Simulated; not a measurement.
# TlNiO3: the cost of one run

Computed with an electronic-structure code (DFT PBE, scalar-relativistic, plane waves, PAW, unless a step's input says otherwise).

### 1 Starting point

The structure is hexagonal, space group P6_3/mmc (No. 194). Conventional cell: a = 5.355 Å, b = 5.355 Å, c = 4.575 Å, α = 90.00°, β = 90.00°, γ = 120.00°. Tl (site symmetry -3m) is surrounded by 6 O at 1.77 Å. Around Ni (site symmetry -6m2) lie 12 O at 2.68 to 2.87 Å. O (site symmetry mm2) has 2 Tl at 1.77 Å in its first shell of neighbours.

Coordinates:

```xyz
10
Lattice="5.3551 0.0000 0.0000 -2.6775 4.6376 0.0000 0.0000 0.0000 4.5751" Properties=species:S:1:pos:R:3 pbc="T T T"
Tl    0.0000    0.0000    2.2876
Tl    0.0000    0.0000    0.0000
Ni    0.0000    3.0918    3.4313
Ni    2.6775    1.5459    1.1438
O     0.0000    1.3542    1.1438
O     4.1823    0.6771    3.4313
O     2.6775    3.2834    3.4313
O    -1.5048    3.9605    1.1438
O     1.5048    3.9605    1.1438
O     1.1728    0.6771    3.4313
```

This is candidate A: hexagonal perovskite (2H) type (P6_3/mmc, No. 194).

(A quick probe on a coarse mesh, which set the mesh and smearing, is not shown.)

### 3 A loose first relaxation (candidate A)

input.yaml reads:

```yaml
crystal:
  lattice:
    - [5.3550802211, 0.0, 0.0]
    - [-2.6775401105, 4.6376355108, 0.0]
    - [0.0, 0.0, 4.575121823]
  atoms:
    - { symbol: Tl, position: [0.0, 0.0, 0.5], spin: 0.16 }
    - { symbol: Tl, position: [0.0, 0.0, 0.0], spin: 0.16 }
    - { symbol: Ni, position: [0.3333333333, 0.6666666667, 0.75], spin: 1.13 }
    - { symbol: Ni, position: [0.6666666667, 0.3333333333, 0.25], spin: 1.13 }
    - { symbol: O, position: [0.146, 0.2919999999, 0.25], spin: 0.18 }
    - { symbol: O, position: [0.854, 0.146, 0.75], spin: 0.18 }
    - { symbol: O, position: [0.854, 0.7080000001, 0.75], spin: 0.18 }
    - { symbol: O, position: [0.146, 0.854, 0.25], spin: 0.18 }
    - { symbol: O, position: [0.7080000001, 0.854, 0.25], spin: 0.18 }
    - { symbol: O, position: [0.2919999999, 0.146, 0.75], spin: 0.18 }
basis:
  ecutwfc: 420
kpoints:
  mp_grid: { grid: [6, 6, 4] }
hamiltonian:
  xc: pbe
scf:
  occupations: { method: gaussian, width: 0.1 }
  lower_state_search: "off"
output:
  forces: true
  stress: true
  eigenvalues: true
  populations: true
magnetization:
  spin_polarized: true
relax:
  adjacent_minimum: "off"
  f_tol: 0.04
  max_steps: 70
  cell: { stress_tol: 0.4 }
```

On the command line:

```
dft run input.yaml --threads 1 --pin off --max-ram 2560MiB --backend cpu --events-out ev --progress --plain --runs-dir out
```

What time and memory should one allow on 1 thread of Arm Neoverse V2, shared host?

About 11 min, with a peak of 0.6 GiB.
